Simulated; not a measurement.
# CdSeS3: what a guessed cell relaxes into, part 2 of 2

Where does this trial cell of CdSeS3 go when cell and atoms are let free?

DFT PBE, scalar-relativistic, plane waves, PAW.

### 4 Changing settings: xc r2scan, scf.algorithm density_mixing, ecutwfc left out

Input file input.yaml:

```yaml
crystal:
  lattice:
    - [4.86373515, 0.0, 0.0]
    - [0.0, 4.86373515, 0.0]
    - [0.0, 0.0, 4.86373515]
  atoms:
    - { symbol: Cd, position: [0.5, 0.5, 0.5] }
    - { symbol: Se, position: [0.0, 0.0, 0.0] }
    - { symbol: S, position: [0.0, 0.0, 0.5] }
    - { symbol: S, position: [0.5, 0.0, 0.0] }
    - { symbol: S, position: [0.0, 0.5, 0.0] }
kpoints:
  mp_grid: { grid: [8, 8, 8] }
hamiltonian:
  xc: r2scan
scf:
  occupations: { method: gaussian, width: 0.1 }
  algorithm: density_mixing
output:
  forces: true
  eigenvalues: true
  stress: true
relax:
  adjacent_minimum: "off"
  f_tol: 0.01
  max_steps: 80
  cell: { stress_tol: 0.05 }
```

Launch:

```sh
dft run input.yaml --threads 1 --pin off --max-ram 2560MiB --backend cpu --events-out ev --progress --plain --runs-dir out
```

Standard output, cut to the lines that bear on the results:

```text
Warning: RAYON_NUM_THREADS=1 ignored (pool sized by the plan → 1); use --threads N
[...]
Pseudopotentials: kind: paw
Pseudopotential: Cd, paw, valence charge 20, recommended cutoff 500 eV (meta_gga), Cd.paw
Pseudopotential: Se, paw, valence charge 16, recommended cutoff 500 eV (meta_gga), Se.paw
Pseudopotential: S, paw, valence charge 6, recommended cutoff 500 eV (meta_gga), S.paw
Functional definition: r2SCAN
[...]
Crystal: 5 atoms, lattice volume = 115.056 Å³
Basis set: ecut = 500 eV, 2945 PW (Γ), exchange–correlation on 144×144×144 points (64 copies of the dense FFT grid, shifted against one another)
Bands: 33, of which v1, the nominal top of the filled ones, is band 27 counted from 1 (26 counted from 0)
Symmetry: 48 space group operations
Space group: Pm-3m (ITA 221), of the structure as read, at distance tolerance 4.9e-5 Å
k-points: 35 of 512
[...]
       -0.009320       0.000000      -0.000000
        0.000000      -0.009320       0.000000
       -0.000000       0.000000      -0.009320
  P = ⅓ Tr σ = -0.0093 GPa (-0.093 kbar)
--- Band table (eV; the first three rows and the last of 35) ---
[...]
--- Relaxed structure (4 steps of the walk, 4 accepted, 1 SCFs on fresh bases) ---
  F+E_penalty+E_count = -16461.41718161 eV   max|allowed force component| = 3.733e-29 eV/Å   (the final SCF, on the basis selected at the relaxed cell)
  cell:  # Å, volume = 108.2591 Å³
    - [4.766008869538898, 1.7654357823549661e-34, 5.135813185032629e-34]
    - [1.7654357823549661e-34, 4.766008869538898, 2.5679065925163143e-34]
    - [0.0, 2.5679065925163143e-34, 4.766008869538898]
  atoms:
    - { symbol: Cd, position: [0.5, 0.5, 0.5] }
    - { symbol: Se, position: [1.6169083424614364e-35, -3.9700874480100966e-36, -2.2273737370709312e-36] }
    - { symbol: S, position: [2.9698316493862585e-36, 2.0108235126309703e-36, 0.5] }
    - { symbol: S, position: [0.5, 2.010823512645088e-36, -3.7122895617578164e-37] }
    - { symbol: S, position: [1.3199251774696097e-36, 0.5, -3.712289561793364e-37] }
```

It took 81 s on 1 thread of Arm Neoverse V2, shared host; peak memory 0.64 GiB.

| run | ending | energy change | pressure (GPa) | gap (eV) | force (eV/Å) | cycles | time |
| --- | --- | --- | --- | --- | --- | --- | --- |
| step 3 | converged | - | 0.0 | 0.00 | 0.00 | - | 34 s |
| variant | converged | not comparable | 0.0 | 0.00 | 0.00 | - | 81 s |

After a change of functional the difference of the totals has no physical meaning; the final volume goes from 111.05 to 108.26 Å³. The cutoff changed too.

### 5 What came out

What follows sums up all 2 parts. Changes of volume or cell count from the first structure of part 1.

| quantity | value |
| --- | --- |
| symmetry at the end (tolerance 0.05 Å) | space group Pm-3m (No. 221) |
| conventional cell | a = 4.807 Å, b = 4.807 Å, c = 4.807 Å, α = 90.00°, β = 90.00°, γ = 90.00° |
| volume | 22.21 Å³/atom |
| energy over the elements | +0.48 eV/atom |
| gap on the mesh | none (metal) |

The space group Pm-3m (No. 221) is kept, and the volume per atom shrinks by 3.5 % from the first guess. With a positive formation energy it can't be a ground state. No finished test with a distortion of lower symmetry is shown, so the end may be a saddle point. The final runs have no spin polarisation, so no magnetic state was tried and one may lie lower.
